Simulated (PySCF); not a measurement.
**From one method to the next for CdN (quartet)**

What do other methods print for CdN (quartet)?

Program: PySCF 2.14.0. Level of theory: each script names its method and basis. These are calculated values, not measurements.

5 further runs of the same task are left out: 1 for a known fault of the program, 4 that didn't finish.

### Step 1. The starting structure

CdN (quartet): 2 atoms, charge 0, spin multiplicity 4.

Bond lengths: Cd1–N2 1.952 Å.

### Step 2. The run that the others are compared with

Input file input.py:

```python
from pyscf import gto, scf, mcscf, mrpt

mol = gto.M(
    atom='Cd 0 0 0; N 0 0 1.952',
    basis='crenbl',
    ecp={'Cd': 'crenbl', 'N': 'crenbl'},
    charge=0,
    spin=3,
    verbose=4,
)
mf = scf.ROHF(mol)
mf.kernel()
mc = mcscf.CASSCF(mf, 4, 3)
mc.kernel()
mc.analyze()
mrpt.NEVPT(mc).kernel()
mf.dip_moment()
print('orbital energies (hartree):', mf.mo_energy[..., max(0, mol.nelec[1]-3):mol.nelec[0]+3].round(4))
```

Started as:

```console
OMP_NUM_THREADS=1 python input.py
```

The log of this run is left out.

In short: E(SCF) = -175.488360 Eh, E(CAS) − E(SCF) = 0.00000 Eh, NEVPT2 = -0.30551 Eh, μ = 2.33 D (of the SCF density).

The bond length is a typed value, not an optimised one. The quartet is typed in the script; nothing here shows that it is the ground state.

### Step 3. Gradient

Edit 1 changes step after the SCF: nevpt2 → gradient.

Edit input.py of step 2 so:

```diff
@@ -1,2 +1,2 @@
-from pyscf import gto, scf, mcscf, mrpt
+from pyscf import gto, scf
 
@@ -12,6 +12,3 @@
 mf.kernel()
-mc = mcscf.CASSCF(mf, 4, 3)
-mc.kernel()
-mc.analyze()
-mrpt.NEVPT(mc).kernel()
+mf.nuc_grad_method().kernel()
 mf.dip_moment()
```

Started as:

```console
OMP_NUM_THREADS=1 python input.py
```

Output:

```text
PySCF version 2.14.0

[INPUT] verbose = 4
[INPUT] num. atoms = 2
[INPUT] num. electrons = 25
[INPUT] charge = 0
[INPUT] spin (= nelec alpha-beta = 2S) = 3
[INPUT] symmetry False subgroup None
[INPUT] Mole.unit = angstrom
[INPUT] Symbol           X                Y                Z      unit          X                Y                Z       unit  Magmom
[INPUT]  1 Cd     0.000000000000   0.000000000000   0.000000000000 AA    0.000000000000   0.000000000000   0.000000000000 Bohr   0.0
[INPUT]  2 N      0.000000000000   0.000000000000   1.952000000000 AA    0.000000000000   0.000000000000   3.688745395151 Bohr   0.0

nuclear repulsion = 27.1094882643443
number of shells = 22
number of NR pGTOs = 56
number of NR cGTOs = 56
basis = crenbl
ecp = {'Cd': 'crenbl', 'N': 'crenbl'}

******** <class 'pyscf.scf.rohf.ROHF'> ********
method = ROHF
initial guess = minao
damping factor = 0
level_shift factor = 0
DIIS = <class 'pyscf.scf.diis.CDIIS'>
diis_start_cycle = 1
diis_space = 8
diis_damp = 0
SCF conv_tol = 1e-09
SCF conv_tol_grad = None
SCF max_cycles = 50
direct_scf = True
direct_scf_tol = 1e-13
num. doubly occ = 11  num. singly occ = 3
Set gradient conv threshold to 3.16228e-05
init E= -140.948939003683
  HOMO = -0.43147205328621  LUMO = -0.197174332494824  gap/eV = 6.37557
cycle= 1 E= -174.854067982831  delta_E= -33.9  |g|= 2.41  |ddm|= 6.82
  HOMO = -0.110192565456207  LUMO = 0.095576945108052  gap/eV = 5.59927
cycle= 2 E= -173.116700027175  delta_E= 1.74  |g|= 3.06  |ddm|= 3.12

WARN: HOMO 0.0516060560408507 >= LUMO -0.0890111388551196

cycle= 3 E= -173.782070618922  delta_E= -0.665  |g|=  1.3  |ddm|= 2.79
  HOMO = -0.248653982978377  LUMO = 0.0116627672625592  gap/eV = 7.08358
cycle= 4 E= -175.367407033936  delta_E= -1.59  |g|= 0.548  |ddm|= 2.21
  HOMO = -0.162378531057358  LUMO = 0.0316756049876625  gap/eV = 5.28048
cycle= 5 E= -175.461904095899  delta_E= -0.0945  |g|= 0.216  |ddm|= 0.478
  HOMO = -0.142832556878518  LUMO = 0.0534702279412891  gap/eV = 5.34167
cycle= 6 E= -175.481086468115  delta_E= -0.0192  |g|= 0.112  |ddm|= 0.316
  HOMO = -0.131679186498631  LUMO = 0.0548333082567931  gap/eV = 5.07526
cycle= 7 E= -175.487457849067  delta_E= -0.00637  |g|= 0.0215  |ddm|= 0.23
  HOMO = -0.129810992197024  LUMO = 0.0587549354000164  gap/eV = 5.13114
cycle= 8 E= -175.487840068451  delta_E= -0.000382  |g|= 0.0236  |ddm|= 0.0764
  HOMO = -0.127085237780264  LUMO = 0.058195339892978  gap/eV = 5.04174
cycle= 9 E= -175.488334003373  delta_E= -0.000494  |g|= 0.0028  |ddm|= 0.0544
  HOMO = -0.126792139717086  LUMO = 0.0580314437907112  gap/eV = 5.02931
cycle= 10 E= -175.488353388571  delta_E= -1.94e-05  |g|= 0.00115  |ddm|= 0.0136
  HOMO = -0.126746788127299  LUMO = 0.0580765124911142  gap/eV = 5.02930
cycle= 11 E= -175.488359077384  delta_E= -5.69e-06  |g|= 0.000428  |ddm|= 0.00853
  HOMO = -0.126788741497972  LUMO = 0.0580373258333851  gap/eV = 5.02937
cycle= 12 E= -175.488360062763  delta_E= -9.85e-07  |g|= 0.000197  |ddm|= 0.00408
  HOMO = -0.126799947708284  LUMO = 0.0580353551341967  gap/eV = 5.02962
cycle= 13 E= -175.488360183321  delta_E= -1.21e-07  |g|= 7.88e-05  |ddm|= 0.00137
  HOMO = -0.126801945946987  LUMO = 0.0580403756973062  gap/eV = 5.02982
cycle= 14 E= -175.488360201862  delta_E= -1.85e-08  |g|= 2.57e-05  |ddm|= 0.000526
  HOMO = -0.126804521648071  LUMO = 0.0580401355752263  gap/eV = 5.02988
cycle= 15 E= -175.488360203398  delta_E= -1.54e-09  |g|= 6.58e-06  |ddm|= 0.000177
  HOMO = -0.126804381166058  LUMO = 0.0580409665210502  gap/eV = 5.02990
cycle= 16 E= -175.488360203442  delta_E= -4.39e-11  |g|= 3.33e-06  |ddm|= 2.57e-05
  HOMO = -0.126804212662734  LUMO = 0.0580404092973945  gap/eV = 5.02988
Extra cycle  E= -175.488360203448  delta_E= -5.71e-12  |g|= 3.23e-06  |ddm|= 1.55e-05
converged SCF energy = -175.488360203448

******** <class 'pyscf.grad.rohf.Gradients'> for <class 'pyscf.scf.rohf.ROHF'> ********
unit = Eh/Bohr
--------------- ROHF gradients ---------------
         x                y                z
0 Cd     0.0000000000    -0.0000000000     0.0854657610
1 N    -0.0000000000     0.0000000000    -0.0854657610
----------------------------------------------
Dipole moment(X, Y, Z, Debye):  0.00000, -0.00000, -2.32946
orbital energies (hartree): [-0.7621 -0.736  -0.3953 -0.1457 -0.1457 -0.1268  0.058   0.058   0.1061]
```

Wall time 2.6 s (1 thread of Arm Neoverse N1, shared host).

Outcome: E(SCF) = -175.488360 Eh (no change), μ = 2.33 D, gradient on the second atom -0.0855 Eh/bohr.

(Part 1 of 3 ends here.)
